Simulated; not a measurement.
**KBr: a single-point run**

Aim: a sound single-point run of KBr. The structure is shown as the input types it. The cell is built on a prototype (zincblende) and needn't be the phase found in nature.

Method: density functional or hybrid calculation with the settings of its input, plane waves (as first typed).

## (1) The structure to begin with

It takes space group F-43m (No. 216, cubic). Conventional cell: a = 7.377 Å, b = 7.377 Å, c = 7.377 Å, α = 90.00°, β = 90.00°, γ = 90.00°. Around K (site symmetry -43m) lie 4 Br at 3.19 Å. Around Br (site symmetry -43m) lie 4 K at 3.19 Å.

Coordinates:

```xyz
2
Lattice="0.0000 3.6883 3.6883 3.6883 0.0000 3.6883 3.6883 3.6883 0.0000" Properties=species:S:1:pos:R:3 pbc="T T T"
K     0.0000    0.0000    0.0000
Br    1.8441    1.8441    1.8441
```

## (2) The calculation

input.yaml reads:

```yaml
crystal:
  lattice:
    - [0.0, 3.6882992816, 3.6882992816]
    - [3.6882992816, 0.0, 3.6882992816]
    - [3.6882992816, 3.6882992816, 0.0]
  atoms:
    - { symbol: K, position: [0.0, 0.0, 0.0] }
    - { symbol: Br, position: [0.25, 0.25, 0.25] }
kpoints:
  mp_grid: { grid: [4, 4, 4] }
hamiltonian:
  xc: pbe
scf:
  occupations: { method: fixed }
  n_extra_bands: 4
  max_iter: 1
output:
  forces: true
  stress: true
  eigenvalues: true
```

Launch:

```console
> dft run input.yaml --threads 4 --pin off --max-ram 3686MiB --backend cpu --events-out ev --progress --plain --runs-dir out
```

**Question.** How will this run end, and is anything wrong with its input?

After 1 cycle the loop was ended unconverged. The density residual dr2 stood at 9.2e-5 eV (threshold 1.0e-7). Nothing that it prints is a result.

Look at the input: scf.max_iter is 1. The cap on SCF cycles is too low for this system: the loop was cut off before the input and output densities agreed.

The cure: delete scf.max_iter (the default then holds).

Cost: the run behind this (2 atoms in its input, one SCF iteration) lasted 0.27 s of wall time on 4 threads of Intel Xeon Platinum 8488C (Sapphire Rapids). The host was shared, and the program was a development build.
